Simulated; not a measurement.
This session for energies of removing a hydrogen of CH8AlBSi, SMILES [CH3][AlH][BH][SiH3] with the program through its Python package holds a mistake.

`ch8albsi.xyz`
```text
12

C    -1.52940    0.62690   -1.18900
Al   -1.40050   -0.19050    0.58440
B     0.44690   -0.65640    1.28530
Si    2.11260   -0.24480    0.21560
H    -2.64850    0.84360   -1.43700
H    -1.03240    1.65350   -1.20210
H    -1.12020    0.00650   -1.97120
H    -2.65600   -0.49290    1.45090
H     0.60890   -1.15120    2.39890
H     2.09410    1.19300   -0.01130
H     1.92970   -0.97200   -1.03970
H     3.27190   -0.67090    0.94910
```

The cells in order, each with its output:

**Cell 1**
```python
import dft as az
```

**Cell 2**
```python
BASIS_SET = "cc-pVTZ"
XC = "pbe0"
VDW = "d4"


def total_energy(molecule, charge=0, unpaired=0):
    calc = molecule.basis(gaussian=BASIS_SET).functional(XC, dispersion=VDW)
    if charge:
        calc = calc.charge(charge)
    if unpaired:
        calc = calc.spin("collinear", total=unpaired)
    return calc.run().report["free_energy_ev"]
```

**Cell 3**
```python
def without(molecule, index):
    rest = az.Crystal.molecule()
    for i, site in enumerate(molecule.cartesian_sites):
        if i != index:
            rest = rest.atom(site.symbol, site.position_ang)
    return rest
```

**Cell 4**
```python
molecule = az.Crystal.molecule_from_extxyz("ch8albsi.xyz")
```

**Cell 5**
```python
whole = total_energy(molecule, 0)
hydrogen = total_energy(az.Crystal.molecule().atom("H", (0, 0, 0)), 0, 1)
print(f"E(molecule) = {whole:.5f} eV, E(H) = {hydrogen:.5f} eV")
for index in [6, 7, 8]:
    radical = total_energy(without(molecule, index), 0, 1)
    print(f"H{index}: homolysis {(radical + hydrogen - whole):.3f} eV")
    anion = total_energy(without(molecule, index), -1)
    print(f"H{index}: loss of a proton {(anion - whole):.3f} eV")
```
Output:
```text
Traceback (most recent call last):
  File "<cell 5>", line 1, in <module>
    whole = total_energy(molecule, 0)
  File "<cell 2>", line 7, in total_energy
    calc = molecule.basis(gaussian=BASIS_SET).functional(XC, dispersion=VDW)
           ^^^^^^^^^^^^^^
AttributeError: 'Crystal' object has no attribute 'basis'
```

Why does it end like this?

The fault: settings are called on the crystal, without .calculation(). The change:

```diff
--- before
+++ after
@@
 def total_energy(molecule, charge=0, unpaired=0):
-    calc = molecule.basis(gaussian=BASIS_SET).functional(XC, dispersion=VDW)
+    calc = molecule.calculation().basis(gaussian=BASIS_SET).functional(XC, dispersion=VDW)
     if charge:
```

The cells in order, each with its output:

(earlier cells as before)

```python
BASIS_SET = "cc-pVTZ"
XC = "pbe0"
VDW = "d4"


def total_energy(molecule, charge=0, unpaired=0):
    calc = molecule.calculation().basis(gaussian=BASIS_SET).functional(XC, dispersion=VDW)
    if charge:
        calc = calc.charge(charge)
    if unpaired:
        calc = calc.spin("collinear", total=unpaired)
    return calc.run().report["free_energy_ev"]
```

```python
def without(molecule, index):
    rest = az.Crystal.molecule()
    for i, site in enumerate(molecule.cartesian_sites):
        if i != index:
            rest = rest.atom(site.symbol, site.position_ang)
    return rest
```

```python
molecule = az.Crystal.molecule_from_extxyz("ch8albsi.xyz")
```

```python
whole = total_energy(molecule, 0)
hydrogen = total_energy(az.Crystal.molecule().atom("H", (0, 0, 0)), 0, 1)
print(f"E(molecule) = {whole:.5f} eV, E(H) = {hydrogen:.5f} eV")
for index in [6, 7, 8]:
    radical = total_energy(without(molecule, index), 0, 1)
    print(f"H{index}: homolysis {(radical + hydrogen - whole):.3f} eV")
    anion = total_energy(without(molecule, index), -1)
    print(f"H{index}: loss of a proton {(anion - whole):.3f} eV")
```

    E(molecule) = -16308.47414 eV, E(H) = -13.63395 eV
    H6: homolysis 4.838 eV
    H6: loss of a proton 16.821 eV
    H7: homolysis 3.427 eV
    H7: loss of a proton 16.293 eV
    H8: homolysis 4.285 eV
    H8: loss of a proton 17.133 eV

Caveats:
- Total energies depend on the basis set; only differences at equal settings carry meaning.
- The geometry is a force-field or estimated start, not a minimum of this method, and the basis set is short of its limit. All parts are taken at fixed geometry, without zero-point energy.
- Anions want diffuse functions, which this basis lacks.
- Timing: 3.5 min on 1 thread of Arm Neoverse V1, on a shared host, peak memory 0.99 GiB.
